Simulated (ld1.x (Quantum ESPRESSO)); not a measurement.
# An ultrasoft potential for carbon, from input to tests

Do these settings give a usable potential? It is generated, then checked for transferability, scattering, ghosts and hardness.

Method: ld1.x (Quantum ESPRESSO) 7.5, PBE, scalar-relativistic.

### 1 Settings

The settings as typed:

```json
{"element": "carbon (C, Z = 6)", "type": "ultrasoft", "frozen core": "[He]", "valence charge": "4", "reference configuration": "2s2 2p2", "partial waves": "2s (bound): rcut 0.95, rcutus 1.10 bohr; 2s channel at 0.85 Ry: rcut 0.95, rcutus 1.10 bohr; 2p (bound): rcut 2.05, rcutus 2.25 bohr; 2p channel at 1.6 Ry: rcut 2.05, rcutus 2.25 bohr; 3d channel at -0.15 Ry: rcut 1.80, rcutus 2.20 bohr; 3d channel at 0.5 Ry: rcut 1.80, rcutus 2.20 bohr", "local potential": "all-electron potential smoothed inside 1.15 bohr (lloc = -1)", "core correction": "not asked for", "augmentation charge": "built from norm-conserving waves at rcut, not smoothed further"}
```

The outer shells as boxes (Hund's rule for the drawing; the calculation is spin-unpolarised):

```
[He] core
2s [↑↓]
2p [↑ ][↑ ][  ]
```

### 2 Generating the potential

C.in reads:

```
 &input
   title='C', zed=6., rel=1, dft='PBE', iswitch=3,
   config='[He] 2s2 2p2 3d-2',
   nld=3, rlderiv=2.45, eminld=-3.0, emaxld=5.0, deld=0.02
 /
 &inputp
   pseudotype=3, tm=.true., lloc=-1, rcloc=1.15,
   nlcc=.false.,
   file_pseudopw='C.UPF', file_wfcaegen='ae.wfc', file_wfcncgen='nc.wfc', file_beta='beta', file_chi='chi', file_wfcusgen='us.wfc'
 /
6
2S  1  0   2.00   0.00  0.95  1.10  0.0
2S  1  0   0.00   0.85  0.95  1.10  0.0
2P  2  1   2.00   0.00  2.05  2.25  0.0
2P  2  1   0.00   1.60  2.05  2.25  0.0
3D  3  2  -2.00  -0.15  1.80  2.20  0.0
3D  3  2  -2.00   0.50  1.80  2.20  0.0
 &test
   configts(1)='2s2 2p2'
 /
```

Command:

```
ld1.x < C.in > C.out
```

The output, C.out (without the banner and most projector matrices):

```text
     Program LD1 v.7.5
     --------------------------- All-electron run ----------------------------

     C
     scalar relativistic calculation

     atomic number is  6.00
     dft =PBE   lsd =0 sic =0 latt =0  beta=0.20 tr2=1.0E-14
     Exchange-correlation= PBE
                           (   1   4   3   4   0   0   0)
     mesh =1073 r(mesh) = 100.30751 a.u. xmin = -7.00 dx = 0.01250
     1 Ry =  13.60569312 eV, c = 137.03599908

     n l     nl                  e(Ry)          e(Ha)          e(eV)
     1 0     1S 1( 2.00)       -20.0931       -10.0465      -273.3801
     2 0     2S 1( 2.00)        -1.0107        -0.5053       -13.7509
     2 1     2P 1( 2.00)        -0.3885        -0.1942        -5.2856

     final scf error:  7.5E-15 reached in  29 iterations

     Etot =     -75.529949 Ry,     -37.764975 Ha,   -1027.637314 eV

     Ekin =      75.328024 Ry,      37.664012 Ha,    1024.889976 eV
     Encl =    -176.093472 Ry,     -88.046736 Ha,   -2395.873743 eV
     Eh   =      35.391585 Ry,      17.695793 Ha,     481.527051 eV
     Exc  =     -10.156087 Ry,      -5.078043 Ha,    -138.180598 eV

     normalization and overlap integrals

     s(1S/1S) =  1.000000  <r> =   0.2706  <r2> =    0.0993  r(max) =   0.1730
     s(2S/2S) =  1.000000  <r> =   1.5715  <r2> =    2.9912  r(max) =   1.2162
     s(2P/2P) =  1.000000  <r> =   1.7999  <r2> =    4.2589  r(max) =   1.2011

     ------------------------ End of All-electron run ------------------------

     --------------------- Generating US pseudopotential ---------------------

      Generating local potential from pseudized AE potential:
      Matching radius rcloc =   1.1500

      Local pseudo, rcloc= 1.143 Estimated cut-off energy=    18.30 Ry

      Wfc   2S  rcut= 0.959  Using Troullier-Martins method
      Wfc-us  2S rcutus= 1.087  Estimated cut-off energy=    36.66 Ry

      Wfc   2S  rcut= 0.959  Using Troullier-Martins method
      Wfc-us  2S rcutus= 1.087  Estimated cut-off energy=    39.75 Ry

      Wfc   2P  rcut= 2.030  Using Troullier-Martins method
      Wfc-us  2P rcutus= 2.244  Estimated cut-off energy=    15.69 Ry

      Wfc   2P  rcut= 2.030  Using Troullier-Martins method
      Wfc-us  2P rcutus= 2.244  Estimated cut-off energy=    32.23 Ry

      Wfc   3D  rcut= 1.792  Using Troullier-Martins method
      Wfc-us  3D rcutus= 2.189  Estimated cut-off energy=    21.10 Ry

      Wfc   3D  rcut= 1.792  Using Troullier-Martins method
      Wfc-us  3D rcutus= 2.189  Estimated cut-off energy=    21.69 Ry

     ------------------- End of pseudopotential generation -------------------

     [... the all-electron block is printed once more ...]


     Computing logarithmic derivative in   2.46455
     Computing logarithmic derivative in   2.46455
     Computing the partial wave expansion
     R is outside the sphere for l=    0 j= 0.00
     R is outside the sphere for l=    0 j= 0.00
     R is outside the sphere for l=    1 j= 0.00
     R is outside the sphere for l=    1 j= 0.00
     R is outside the sphere for l=    2 j= 0.00
     R is outside the sphere for l=    2 j= 0.00

     ---------------------- Testing the pseudopotential ----------------------

     C
     scalar relativistic calculation

     atomic number is  6.00   valence charge is  4.00
     dft =PBE   lsd =0 sic =0 latt =0  beta=0.20 tr2=1.0E-14
     mesh =1073 r(mesh) = 100.30751 xmin = -7.00 dx = 0.01250

     n l     nl             e AE (Ry)        e PS (Ry)    De AE-PS (Ry)
     1 0     2S   1( 2.00)       -1.01067       -1.01068        0.00001
     2 1     2P   1( 2.00)       -0.38849       -0.38849        0.00000

     eps = 2.4E-15  iter =  4

     Etot =     -75.529949 Ry,     -37.764975 Ha,   -1027.637314 eV
     Etotps =   -10.681987 Ry,      -5.340994 Ha,    -145.335842 eV

     Ekin =       4.064038 Ry,       2.032019 Ha,      55.294052 eV
     Encl =     -23.337389 Ry,     -11.668695 Ha,    -317.521353 eV
     Ehrt =       8.703832 Ry,       4.351916 Ha,     118.421668 eV
     Ecxc =      -2.821770 Ry,      -1.410885 Ha,     -38.392136 eV
     Epseu=       2.709302 Ry,       1.354651 Ha,      36.861927 eV

     ---------------------- End of pseudopotential test ----------------------
```

It took 1.2 s on 1 thread of Neoverse-V1, shared host. (Generation and the later configuration tests together.)

Partial waves on a coarse radial grid (AE all-electron, PS pseudo):

```
r (bohr)    2s AE   2s PS
   0.113  -0.3425  0.0960
   0.225  -0.2801  0.1926
   0.338  -0.0781  0.2921
   0.450   0.1471  0.3920
   0.563   0.3523  0.4917
   0.675   0.5182  0.5854
   0.788   0.6452  0.6700
   0.900   0.7330  0.7387
   1.013   0.7879  0.7883
   1.125   0.8150  0.8150
   1.238   0.8203  0.8203
   1.350   0.8091  0.8091
   1.463   0.7855  0.7855
   1.575   0.7534  0.7534
   1.688   0.7154  0.7154
   1.800   0.6742  0.6742
   1.913   0.6309  0.6309
   2.025   0.5876  0.5876
   2.138   0.5443  0.5443
   2.250   0.5027  0.5027
   2.363   0.4624  0.4624
   2.475   0.4244  0.4244
   2.588   0.3884  0.3884
   2.700   0.3549  0.3549
   2.813   0.3234  0.3234
   2.925   0.2946  0.2946
```

### 3 Transferability test

C.test.in reads:

```
 &input
   title='C', zed=6., rel=1, dft='PBE', iswitch=2,
   config='[He] 2s2 2p2 3d-2'
 /
 &test
   file_pseudo='C.UPF', nconf=8,
   configts(1)='2s2 2p2',
   configts(2)='2s2 2p1',
   configts(3)='2s2 2p0',
   configts(4)='2s1 2p0',
   configts(5)='2s1 2p3',
   configts(6)='2s0 2p4',
   configts(7)='2s2 2p2.3',
   configts(8)='2s1 2p2'
 /
```

Command:

```
ld1.x < C.test.in > C.test.out
```

C.test.out, the pseudopotential blocks:

```text
     ---------------------- Testing the pseudopotential ----------------------

     C
     scalar relativistic calculation

     atomic number is  6.00   valence charge is  4.00
     dft =PBE   lsd =0 sic =0 latt =0  beta=0.20 tr2=1.0E-14
     mesh =1073 r(mesh) = 100.30751 xmin = -7.00 dx = 0.01250

     n l     nl             e AE (Ry)        e PS (Ry)    De AE-PS (Ry)
     1 0     2S   1( 2.00)       -1.01067       -1.01068        0.00001
     2 1     2P   1( 2.00)       -0.38849       -0.38849        0.00000

     eps = 2.4E-15  iter =  4

     Etot =     -75.529950 Ry,     -37.764975 Ha,   -1027.637315 eV
     Etotps =   -10.681987 Ry,      -5.340994 Ha,    -145.335842 eV

     Ekin =       4.064038 Ry,       2.032019 Ha,      55.294052 eV
     Encl =     -23.337389 Ry,     -11.668695 Ha,    -317.521353 eV
     Ehrt =       8.703832 Ry,       4.351916 Ha,     118.421668 eV
     Ecxc =      -2.821770 Ry,      -1.410885 Ha,     -38.392136 eV
     Epseu=       2.709302 Ry,       1.354651 Ha,      36.861927 eV

     ---------------------- End of pseudopotential test ----------------------

     ---------------------- Testing the pseudopotential ----------------------

     C
     [...]
     n l     nl             e AE (Ry)        e PS (Ry)    De AE-PS (Ry)
     1 0     2S   1( 2.00)       -1.89321       -1.90845        0.01524  !
     2 1     2P   1( 1.00)       -1.24984       -1.25226        0.00242

     eps = 8.5E-15  iter = 30

     Etot =     -74.731642 Ry,     -37.365821 Ha,   -1016.775790 eV
     Etotps =    -9.878760 Ry,      -4.939380 Ha,    -134.407384 eV
     dEtot_ae =       0.798307 Ry
     dEtot_ps =       0.803227 Ry,   Delta E=      -0.004920 Ry

     [...]
     ---------------------- End of pseudopotential test ----------------------

     ---------------------- Testing the pseudopotential ----------------------

     C
     [...]
     n l     nl             e AE (Ry)        e PS (Ry)    De AE-PS (Ry)
     1 0     2S   1( 2.00)       -2.96779       -2.94922       -0.01857  !
     2 1     2P   1( 0.00)       -2.33472       -2.26000       -0.07472  !

     eps = 6.4E-15  iter = 20

     Etot =     -72.956190 Ry,     -36.478095 Ha,    -992.619534 eV
     Etotps =    -8.130357 Ry,      -4.065178 Ha,    -110.619141 eV
     dEtot_ae =       2.573759 Ry
     dEtot_ps =       2.551630 Ry,   Delta E=       0.022129 Ry

     [...]
     ---------------------- End of pseudopotential test ----------------------

     ---------------------- Testing the pseudopotential ----------------------

     C
     [...]
     n l     nl             e AE (Ry)        e PS (Ry)    De AE-PS (Ry)
     1 0     2S   1( 1.00)       -4.12371       -4.08909       -0.03461  !
     2 1     2P   1( 0.00)       -3.53554       -3.36596       -0.16958  !

     eps = 7.2E-17  iter =  9

     Etot =     -69.413985 Ry,     -34.706993 Ha,    -944.425378 eV
     Etotps =    -4.613471 Ry,      -2.306735 Ha,     -62.769469 eV
     dEtot_ae =       6.115964 Ry
     dEtot_ps =       6.068517 Ry,   Delta E=       0.047448 Ry

     [...]
     ---------------------- End of pseudopotential test ----------------------

     ---------------------- Testing the pseudopotential ----------------------

     C
     [...]
     n l     nl             e AE (Ry)        e PS (Ry)    De AE-PS (Ry)
     1 0     2S   1( 1.00)       -1.04376       -1.04905        0.00530  !
     2 1     2P   1( 3.00)       -0.41985       -0.42448        0.00463

     eps = 8.2E-15  iter = 26

     Etot =     -74.906837 Ry,     -37.453419 Ha,   -1019.159437 eV
     Etotps =   -10.058629 Ry,      -5.029315 Ha,    -136.854624 eV
     dEtot_ae =       0.623112 Ry
     dEtot_ps =       0.623358 Ry,   Delta E=      -0.000246 Ry

     [...]
     ---------------------- End of pseudopotential test ----------------------

     ---------------------- Testing the pseudopotential ----------------------

     C
     [...]
     n l     nl             e AE (Ry)        e PS (Ry)    De AE-PS (Ry)
     1 0     2S   1( 0.00)       -1.07284       -1.08483        0.01200  !
     2 1     2P   1( 4.00)       -0.44775       -0.45775        0.01000  !

     eps = 3.9E-16  iter = 12

     Etot =     -74.282291 Ry,     -37.141146 Ha,   -1010.662061 eV
     Etotps =    -9.432767 Ry,      -4.716384 Ha,    -128.339334 eV
     dEtot_ae =       1.247658 Ry
     dEtot_ps =       1.249220 Ry,   Delta E=      -0.001562 Ry

     [...]
     ---------------------- End of pseudopotential test ----------------------

     ---------------------- Testing the pseudopotential ----------------------

     C
     [...]
     n l     nl             e AE (Ry)        e PS (Ry)    De AE-PS (Ry)
     1 0     2S   1( 2.00)       -0.79555       -0.79030       -0.00525  !
     2 1     2P   1( 2.30)       -0.18408       -0.17973       -0.00436

     eps = 4.8E-15  iter = 25

     Etot =     -75.615089 Ry,     -37.807544 Ha,   -1028.795691 eV
     Etotps =   -10.766431 Ry,      -5.383215 Ha,    -146.484755 eV
     dEtot_ae =      -0.085139 Ry
     dEtot_ps =      -0.084444 Ry,   Delta E=      -0.000696 Ry

     [...]
     ---------------------- End of pseudopotential test ----------------------

     ---------------------- Testing the pseudopotential ----------------------

     C
     [...]
     n l     nl             e AE (Ry)        e PS (Ry)    De AE-PS (Ry)
     1 0     2S   1( 1.00)       -1.90007       -1.93974        0.03967  !
     2 1     2P   1( 2.00)       -1.25670       -1.28316        0.02646  !

     eps = 7.5E-15  iter = 38

     Etot =     -74.088243 Ry,     -37.044121 Ha,   -1008.021894 eV
     Etotps =    -9.222465 Ry,      -4.611233 Ha,    -125.478029 eV
     dEtot_ae =       1.441707 Ry
     dEtot_ps =       1.459522 Ry,   Delta E=      -0.017816 Ry

     [...]
     ---------------------- End of pseudopotential test ----------------------
```

Excitation and ionisation energies from 2s2 2p2, with the error of the potential.

| valence configuration | charge | ΔE all-electron (eV) | error AE − PS (meV) |
| --- | --- | --- | --- |
| 2s2 2p1 | +1 | 10.862 | -67 |
| 2s2 2p0 | +2 | 35.018 | +301 |
| 2s1 2p0 | +3 | 83.212 | +646 |
| 2s1 2p3 | 0 | 8.478 | -3.3 |
| 2s0 2p4 | 0 | 16.975 | -21 |
| 2s2 2p2.3 | -0.3 | -1.158 | -9.5 |
| 2s1 2p2 | +1 | 19.615 | -242 |

### 4 Scattering by logarithmic derivatives

Taken from the files of the generation run. The phase is arctan(r·u′/u) with u = r·R, unwrapped, with energies in Ry. A pole is an energy at which the radial function vanishes at the test radius. The pseudo phase is shifted by a multiple of π to meet the all-electron one at the reference energy. Levels narrower than the energy grid can be missing from the poles. Left out: p, d, where the overlap operator is not positive , so their phases aren't trusted. The last column is the largest difference on the grid between −1 and +1 Ry.

```tsv
channel	radius (bohr)	reference (Ry)	poles AE	poles PS	window around the reference with phases within 0.05 rad (Ry)	largest difference near zero (rad)
s	2.46	-1.01	-0.56	-0.56	the whole range	0.000
```

Phases (rad) along the scan:

```
E (Ry)    s AE    s PS
 -3.00   1.292   1.292
 -2.52   1.245   1.245
 -2.04   1.156   1.156
 -1.56   0.881   0.881
 -1.08  -0.873  -0.873
 -0.60  -1.552  -1.553
 -0.12  -1.710  -1.710
  0.36  -1.811  -1.811
  0.84  -1.922  -1.922
  1.32  -2.097  -2.097
  1.80  -2.481  -2.480
  2.28  -3.361  -3.359
  2.76  -4.084  -4.083
  3.24  -4.371  -4.370
  3.72  -4.505  -4.504
  4.20  -4.583  -4.583
  4.68  -4.636  -4.636
```

### 5 Cutoff and ghost test in a Bessel basis

A separate test, outside the generator: the pseudo-atom's Hamiltonian at the reference potential is diagonalised in spherical Bessel functions j_l(qr) that vanish at 20 bohr, with q² up to the cutoff.

No cutoffs are read. The overlap operator is not positive in p, d (lowest eigenvalue -49.841), so the test is not defined there. The ghost test is not conclusive.

### 6 Summary of results

| quantity | value |
| --- | --- |
| cutoffs | not determined |
| bound ghosts | not determined |
| largest test error (AE − PS) | +646 meV, for 2s1 2p0 |
| largest phase difference near zero energy, channels read | 0.000 rad |
| lowest eigenvalue of the overlap (Bessel basis) | -49.841 (d) |

The overlap operator is not positive definite in p, d, so a plane-wave run would break down once the basis is large enough. The worst unpolarised test, 2s1 2p0, is off by 646 meV on 83.2 eV; by total energies transferability rates as poor. That test lies far up in energy; among those under 40 eV, nearer to bonding, the largest error is 301 meV. No cutoffs are read. Ghosts could not be judged. Near zero energy the phases of the channels with partial waves that could be evaluated agree within 0.001 rad. All of this concerns the isolated atom, not yet a solid.
